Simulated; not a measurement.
# PtC: a trial structure relaxed

Aim: relax PtC from this start, zinc blende type (F-43m, No. 216), and see where it ends.


Program: an electronic-structure code. Level of theory: DFT PBE, scalar-relativistic, plane waves, PAW. These are calculated values, not measurements.

1 further run of the same task is left out (it didn't finish).

### 1 The starting structure

Symmetry: F-43m, No. 216, cubic system. The conventional cell has a = 4.669 Å, b = 4.669 Å, c = 4.669 Å, α = 90.00°, β = 90.00°, γ = 90.00°. Around Pt (site symmetry -43m) lie 4 C at 2.02 Å. C (site symmetry -43m) has 4 Pt at 2.02 Å as nearest neighbours.

As a file:

```
Pt C
1.0
     0.00000    2.33445    2.33445
     2.33445    0.00000    2.33445
     2.33445    2.33445    0.00000
Pt C
1 1
Direct
  0.00000 0.00000 0.00000
  0.75000 0.75000 0.75000
```

This is candidate A: zinc blende type (F-43m, No. 216).

### 2 A first look at the start (candidate A)

The input, input.yaml:

```yaml
crystal:
  lattice:
    - [0.0, 2.3344526628, 2.3344526628]
    - [2.3344526628, 0.0, 2.3344526628]
    - [2.3344526628, 2.3344526628, 0.0]
  atoms:
    - { symbol: Pt, position: [0.0, 0.0, 0.0] }
    - { symbol: C, position: [0.75, 0.75, 0.75] }
basis:
  ecutwfc: 420
kpoints:
  mp_grid: { grid: [6, 6, 6] }
hamiltonian:
  xc: pbe
scf:
  occupations: { method: gaussian, width: 0.1 }
  lower_state_search: "off"
output:
  forces: true
  stress: true
  eigenvalues: true
```

Run with:

```
dft run input.yaml --threads 1 --pin off --max-ram 2560MiB --backend cpu --events-out ev --progress --plain --runs-dir out
```

Standard output, cut to the lines that bear on the results:

```text
Warning: RAYON_NUM_THREADS=1 ignored (pool sized by the plan → 1); use --threads N
[...]
Pseudopotentials: kind: paw
Pseudopotential: Pt, paw, valence charge 18, recommended cutoff 420 eV (normal), Pt.paw
Pseudopotential: C, paw, valence charge 4, recommended cutoff 420 eV (normal), C.paw
Functional definition: PBE
[...]
Crystal: 2 atoms, lattice volume = 25.444 Å³
Basis set: ecut = 420 eV, 531 PW (Γ), exchange–correlation on 48×48×48 points (8 copies of the dense FFT grid, shifted against one another)
Bands: 15, of which v1, the nominal top of the filled ones, is band 11 counted from 1 (10 counted from 0)
Symmetry: 24 space group operations
Space group: F-43m (ITA 216), of the structure as read, at distance tolerance 2.9e-5 Å
[...]
SCF converged after 6 iterations
Free energy (F): -12772.165024 eV
[...]
E sigma→0 (E₀):  -12772.163197 eV
Entropy (-TS):   -0.003654 eV (-1.827 meV/atom)
Fermi energy:    17.350571 eV
[...]
--- Forces (eV/Å), atoms counted from 1 ---
  atom   1  Pt     0.00000000    -0.00000000    -0.00000000
  atom   2  C      0.00000000     0.00000000     0.00000000
[...]
--- Stress (GPa, compression-positive) ---
        8.041103       0.000000       0.000000
        0.000000       8.041103      -0.000000
        0.000000      -0.000000       8.041103
  P = ⅓ Tr σ = 8.0411 GPa (80.411 kbar)
--- Band table (eV; the first three rows and the last of 16) ---
  k-point 0: bands = ["-83.0271", "-37.2266", "-37.2266", "-37.2266", "2.4218", "9.4692", "9.4692", "9.4692", "12.9965", "12.9965", "19.8641", "21.7728", "21.7728", "21.7728", "29.4995"]
[...]
```

Run time: 0.81 s. Hardware: 1 thread of Arm Neoverse V2, shared host; peak memory 0.26 GiB.

Read-out: pressure 8.0 GPa, largest force 0.00 eV/Å, gap on this mesh none (metal). With stress or forces this large, a rough relaxation on a coarse mesh goes ahead of the careful one.

### 3 Coarse relaxation (candidate A)

Edit input.yaml of step 2 so:

```diff
@@ -21 +21,6 @@
   eigenvalues: true
+relax:
+  adjacent_minimum: "off"
+  f_tol: 0.04
+  max_steps: 70
+  cell: { stress_tol: 0.4 }
```

Run with:

```
dft run input.yaml --threads 1 --pin off --max-ram 2560MiB --backend cpu --events-out ev --progress --plain --runs-dir out
```

Standard output:

```text
Warning: RAYON_NUM_THREADS=1 ignored (pool sized by the plan → 1); use --threads N
Engine: dft, aarch64-unknown-linux-gnu
[... 4 set-up lines as earlier in the session ...]
  parameter kappa = 0.804
  parameter beta = 0.06672455060314922
  exchange = pbe_x(kappa = kappa, mu = beta*pi^2/3)
  correlation = pbe_c(beta = beta)
Crystal: 2 atoms, lattice volume = 25.444 Å³
Basis set: ecut = 420 eV, 531 PW (Γ), exchange–correlation on 48×48×48 points (8 copies of the dense FFT grid, shifted against one another)
Bands: 15, of which v1, the nominal top of the filled ones, is band 11 counted from 1 (10 counted from 0)
[... 2 set-up lines as earlier in the session ...]
k-points: 16 of 216 (time reversal used)
Non-local potential: Pt, projectors of the file, l = 0: 3, l = 1: 2, l = 2: 2, l = 3: 1
Non-local potential: C, projectors of the file, l = 0: 2, l = 1: 2, l = 2: 1
PAW form: soft (Blöchl's): semilocal exchange-correlation on the pseudo side does not see the compensation charge
PAW one-centre angular grid: Pt, 590 points (default); XC on 64 Gauss nodes
PAW one-centre angular grid: C, 110 points (default); XC on 64 Gauss nodes
Initial density: superposition of atomic densities (neutral atoms: chi_scale 0, normalization atom), corrected by the library's trained network
Initial wavefunctions: pseudopotential atomic-orbital guess
Functional: x = pbe(κ = 0.804, μ = 0.2195149727645171), c = pbe(β = 0.06672455060314922)
SCF iter   1: F=—  HF=-12772.166875 eV  |F-HF|=—  |Δ(HF+E_count)|=         —  Δρ=6.97e-3  dr2=1.34e-2  ethr=1.77e-3  ⟨swp⟩=5.1  Hψ=1134  notcnv=0
preconditioner: auto → none  [insulator: Δε(μ)=0.373 eV  Ē_g=11.316 eV  σ=0.100 eV  W_gap=0.89  n_scr=8 (ndim 8)  ℏωp=27.5 eV  f_vac=0.004  D(μ)=0.71/eV (n_scr^D=0)  ε∞_Penn≈6.9]
SCF iter   2: F=—  HF=-12772.164992 eV  |F-HF|=—  |Δ(HF+E_count)|=   1.88e-3  Δρ=2.33e-3  dr2=9.50e-4  ethr=6.10e-5  ⟨swp⟩=2.4  Hψ=477  notcnv=0
SCF iter   3: F=—  HF=-12772.165002 eV  |F-HF|=—  |Δ(HF+E_count)|=   1.02e-5  Δρ=7.34e-4  dr2=6.84e-5  ethr=4.32e-6  ⟨swp⟩=2.0  Hψ=316  notcnv=0
SCF iter   4: F=—  HF=-12772.165023 eV  |F-HF|=—  |Δ(HF+E_count)|=   2.15e-5  Δρ=5.20e-5  dr2=3.15e-7  ethr=3.11e-7  ⟨swp⟩=2.1  Hψ=333  notcnv=0
iter 5 did not close the SCF: its close was put off for the readings that it lacked (scf_convergence_deferred on its scf_iter line)
SCF iter   5: F=-12772.165024 eV  HF=-12772.165024 eV  |F-HF|=1.86e-8  |Δ(HF+E_count)|=   7.03e-7  Δρ=1.16e-5  dr2=1.15e-8  ethr=1.43e-9  ⟨swp⟩=2.1  Hψ=409  notcnv=0
SCF iter   6: F=-12772.165024 eV  HF=-12772.165024 eV  |F-HF|=1.42e-10  |Δ(HF+E_count)|=   2.25e-8  Δρ=1.87e-6  dr2=2.70e-10  ethr=5.22e-11  ⟨swp⟩=3.0  Hψ=847  notcnv=0
SCF 1 converged in 6 iterations: F = -12772.165024 eV  dr2 = 2.70e-10
relax step   1: F+E_penalty+E_count = -12772.16502414 eV  Δ(F+E_penalty+E_count) = +0.000e0 eV  max|allowed force component| = 9.252e-17 eV/Å  Δτ_max = 0.0000 Å  P = +8.041 GPa  Ω = 25.444 Å³  (6 SCF iters, dr2 threshold 1.00e-7 eV, accepted)
Crystal: 2 atoms, lattice volume = 26.330 Å³
Initial density: handed on by an earlier stage of this run
Initial wavefunctions: those handed on with the density
iter 1 solved again at ethr=1.34e-4 eV; its pass at ethr=3.10e-3 eV (dr2=2.94e-2 eV) is discarded
SCF iter   1: F=—  HF=-12772.191761 eV  |F-HF|=—  |Δ(HF+E_count)|=         —  Δρ=9.47e-3  dr2=3.15e-2  ethr=1.34e-4  ⟨swp⟩=1.0  Hψ=1413  notcnv=0
preconditioner: auto → none  [insulator: Δε(μ)=0.451 eV  Ē_g=11.050 eV  σ=0.100 eV  W_gap=0.92  n_scr=8 (ndim 8)  ℏωp=27.1 eV  f_vac=0.004  D(μ)=0.78/eV (n_scr^D=8)  ε∞_Penn≈7.0]
SCF iter   2: F=—  HF=-12772.185820 eV  |F-HF|=—  |Δ(HF+E_count)|=   5.94e-3  Δρ=3.73e-3  dr2=4.79e-3  ethr=1.34e-4  ⟨swp⟩=1.0  Hψ=240  notcnv=0
SCF iter   3: F=—  HF=-12772.184719 eV  |F-HF|=—  |Δ(HF+E_count)|=   1.10e-3  Δρ=3.65e-4  dr2=2.25e-5  ethr=2.18e-5  ⟨swp⟩=1.4  Hψ=273  notcnv=0
SCF iter   4: F=—  HF=-12772.184711 eV  |F-HF|=—  |Δ(HF+E_count)|=   8.29e-6  Δρ=5.53e-5  dr2=5.37e-7  ethr=1.02e-7  ⟨swp⟩=2.5  Hψ=346  notcnv=0
iter 5 did not close the SCF: its close was put off for the readings that it lacked (scf_convergence_deferred on its scf_iter line)
SCF iter   5: F=-12772.184711 eV  HF=-12772.184711 eV  |F-HF|=1.24e-9  |Δ(HF+E_count)|=   2.54e-8  Δρ=1.39e-5  dr2=1.57e-8  ethr=2.44e-9  ⟨swp⟩=2.0  Hψ=398  notcnv=0
SCF iter   6: F=-12772.184711 eV  HF=-12772.184711 eV  |F-HF|=3.87e-10  |Δ(HF+E_count)|=   5.28e-9  Δρ=2.10e-6  dr2=4.20e-10  ethr=7.15e-11  ⟨swp⟩=1.1  Hψ=720  notcnv=0
SCF 2 converged in 6 iterations: F = -12772.184711 eV  dr2 = 4.20e-10
relax step   2: F+E_penalty+E_count = -12772.18471111 eV  Δ(F+E_penalty+E_count) = -1.969e-2 eV  max|allowed force component| = 1.342e-16 eV/Å  Δτ_max = 0.0000 Å  P = -0.149 GPa  Ω = 26.330 Å³  energy of the carried Pulay correction = -1.408e-3 eV  (6 SCF iters, dr2 threshold 2.00e-7 eV, accepted)
Initial wavefunctions: pseudopotential atomic-orbital guess (no wavefunctions were taken with the density)
iter 1 solved again at ethr=4.27e-8 eV; its pass at ethr=3.10e-3 eV (dr2=9.40e-6 eV) is discarded
SCF iter   1: F=—  HF=-12772.186274 eV  |F-HF|=—  |Δ(HF+E_count)|=         —  Δρ=1.71e-4  dr2=1.18e-6  ethr=4.27e-8  ⟨swp⟩=3.0  Hψ=1787  notcnv=0
preconditioner: auto → none  [insulator: Δε(μ)=0.439 eV  Ē_g=11.021 eV  σ=0.100 eV  W_gap=0.94  n_scr=8 (ndim 8)  ℏωp=27.1 eV  f_vac=0.003  D(μ)=0.78/eV (n_scr^D=8)  ε∞_Penn≈7.0]
SCF iter   2: F=—  HF=-12772.186293 eV  |F-HF|=—  |Δ(HF+E_count)|=   1.96e-5  Δρ=8.31e-5  dr2=2.03e-7  ethr=5.36e-9  ⟨swp⟩=1.8  Hψ=327  notcnv=0
SCF iter   3: F=—  HF=-12772.186298 eV  |F-HF|=—  |Δ(HF+E_count)|=   4.81e-6  Δρ=8.82e-6  dr2=2.96e-9  ethr=9.22e-10  ⟨swp⟩=2.0  Hψ=336  notcnv=0
iter 4 did not close the SCF: its close was put off for the readings that it lacked (scf_convergence_deferred on its scf_iter line)
SCF iter   4: F=-12772.186298 eV  HF=-12772.186298 eV  |F-HF|=8.73e-11  |Δ(HF+E_count)|=   5.18e-8  Δρ=1.00e-6  dr2=1.91e-10  ethr=1.35e-11  ⟨swp⟩=2.2  Hψ=379  notcnv=0
iter 5 did not close the SCF: its close was put off for the readings that it lacked (scf_convergence_deferred on its scf_iter line)
SCF iter   5: F=-12772.186298 eV  HF=-12772.186298 eV  |F-HF|=7.28e-12  |Δ(HF+E_count)|=  1.46e-11  Δρ=1.85e-7  dr2=2.72e-12  ethr=1.00e-12  ⟨swp⟩=2.4  Hψ=382  notcnv=0
SCF iter   6: F=-12772.186298 eV  HF=-12772.186298 eV  |F-HF|=5.46e-12  |Δ(HF+E_count)|=    0.00e0  Δρ=1.20e-8  dr2=1.37e-14  ethr=1.00e-12  ⟨swp⟩=1.1  Hψ=546  notcnv=0
SCF 3 converged in 6 iterations: F = -12772.186298 eV  dr2 = 1.37e-14
relax step   3: F+E_penalty+E_count = -12772.18629805 eV  Δ(F+E_penalty+E_count) = -1.587e-3 eV  max|allowed force component| = 9.714e-17 eV/Å  Δτ_max = 0.0000 Å  P = -0.082 GPa  Ω = 26.330 Å³  stress off target by 8.22e-2 GPa  SCF on the basis re-selected at this cell (its energy is not comparable with the rows above)  (6 SCF iters)
basis re-selected at this cell: Δ(F+E_penalty+E_count) = -1.587e-3 eV, ΔP = +0.067 GPa vs the last step (what re-selecting the basis moved, of the pressure what is left beyond the Pulay correction that the steps carried, after the strain that the cell walked since its last selection, with what the two solves' SCF thresholds leave and, on support functions, any second-order correction that the steps lacked; it is no measure of the basis error at this ecutwfc). This SCF's stress stands 8.22e-2 GPa from its target on what of the cell is left free (relax.cell.stress_tol is 4.00e-1 GPa) and its largest allowed force component is 9.71e-17 eV/Å (relax.f_tol is 4.00e-2 eV/Å): within both
SCF converged after 6 iterations
Free energy (F): -12772.186298 eV
Harris-Foulkes:  -12772.186298 eV  (|F-HF|=5.46e-12)
Internal energy: -12772.182408 eV  (E = F + TS)
E sigma→0 (E₀):  -12772.184353 eV
Entropy (-TS):   -0.003890 eV (-1.945 meV/atom)
Fermi energy:    16.539636 eV
--- Per-component energies (eV) ---
  E_band       = -249.728369
  E_kinetic    = 720.967806
  E_local      = -2069.287733  (includes V_loc(G=0)·N_el)
  E_nonlocal   = 225.522583
  E_hartree    = 764.166311
  E_xc         = -308.639722
  E_vxc        = -360.783405  (∫ρ·V_xc dr)
  E_paw        = -9552.265910  (= ΣΔE_a)
  E_vpaw       = -294.480439  (= ΣTr[D̂ρ^β])
  E_aug_tail   = 0.000198  (compensation charges beyond the density's cutoff)
  E_ewald      = -2552.645940
  E_smearing   = -0.003890  (= −TS)
  E_closure    = 0.000000  (closes the sum)
  Σ components = -12772.186298   (vs F -12772.186298, Δ=0.00e0)
--- Forces (eV/Å), atoms counted from 1 ---
  atom   1  Pt     0.00000000    -0.00000000     0.00000000
  atom   2  C      0.00000000     0.00000000     0.00000000
  max |Σ_I F_I| component: 6.20e-16 eV/Å
--- Stress (GPa, compression-positive) ---
       -0.082182       0.000000       0.000000
        0.000000      -0.082182       0.000000
        0.000000      -0.000000      -0.082182
  P = ⅓ Tr σ = -0.0822 GPa (-0.822 kbar)
--- Band table (eV; the first three rows and the last of 16) ---
  k-point 0: bands = ["-83.6902", "-37.8836", "-37.8836", "-37.8836", "1.9640", "8.9722", "8.9722", "8.9722", "12.3520", "12.3520", "19.0080", "20.8208", "20.8208", "20.8208", "28.5258"]
  k-point 1: bands = ["-83.6897", "-37.8989", "-37.8862", "-37.8862", "2.3763", "8.8188", "9.1723", "9.1723", "12.2903", "12.2903", "19.0396", "20.3891", "20.4544", "20.4544", "26.2276"]
  k-point 2: bands = ["-83.6888", "-37.9293", "-37.8912", "-37.8912", "3.2284", "9.0225", "9.4741", "9.4741", "12.4767", "12.4767", "15.9215", "19.3411", "19.3411", "21.8454", "24.9982"]
  k-point 15: bands = ["-83.6877", "-37.9343", "-37.9162", "-37.9081", "4.2304", "8.7135", "10.7250", "10.8519", "12.5622", "13.0985", "13.7161", "15.4578", "17.0756", "25.2435", "26.3281"]
--- Relaxed structure (2 steps of the walk, 2 accepted, 1 SCFs on fresh bases) ---
  F+E_penalty+E_count = -12772.18629805 eV   max|allowed force component| = 9.714e-17 eV/Å   (the final SCF, on the basis selected at the relaxed cell)
  cell:  # Å, volume = 26.3305 Å³
    - [-2.445778575789883e-33, 2.3612543729700612, 2.3612543729700612]
    - [2.3612543729700612, -5.09537203289559e-33, 2.3612543729700612]
    - [2.3612543729700612, 2.3612543729700612, -7.948780371317119e-33]
  atoms:
    - { symbol: Pt, position: [-9.367219102514818e-34, 1.0432847697663292e-33, 9.367219102514818e-34] }
    - { symbol: C, position: [0.75, 0.75, 0.75] }
```

Run time: 2.7 s. Hardware: 1 thread of Arm Neoverse V2, shared host; peak memory 0.27 GiB.

Step by step:

| step | energy from step 1 (eV/cell) | largest force component (eV/Å) | pressure (GPa) | volume (Å³) |
| --- | --- | --- | --- | --- |
| 1 | 0.0000 | 0.0000 | 8.04 | 25.44 |
| 2 | -0.0197 | 0.0000 | -0.15 | 26.33 |
| 3 | -0.0213 | 0.0000 | -0.08 | 26.33 |

Step 1 is the start. Step 3 repeats the geometry before it on a plane-wave basis chosen anew for that cell, so its energy need not be comparable with the rows above.

Lengths and angles in the start's conventional setting:

|  | before | after | change |
| --- | --- | --- | --- |
| a (Å) | 4.669 | 4.723 | +1.1 % |
| b (Å) | 4.669 | 4.723 | +1.1 % |
| c (Å) | 4.669 | 4.723 | +1.1 % |
| volume (Å³/atom) | 12.72 | 13.17 | +3.5 % |
| shortest distance (Å) | 2.022 | 2.045 | +1.1 % |
| space group (0.01 Å) | F-43m | F-43m | same |

The run keeps the 24 symmetry operations of the start, so it could not have lowered the symmetry.

(Part 1 of 3 ends here.)
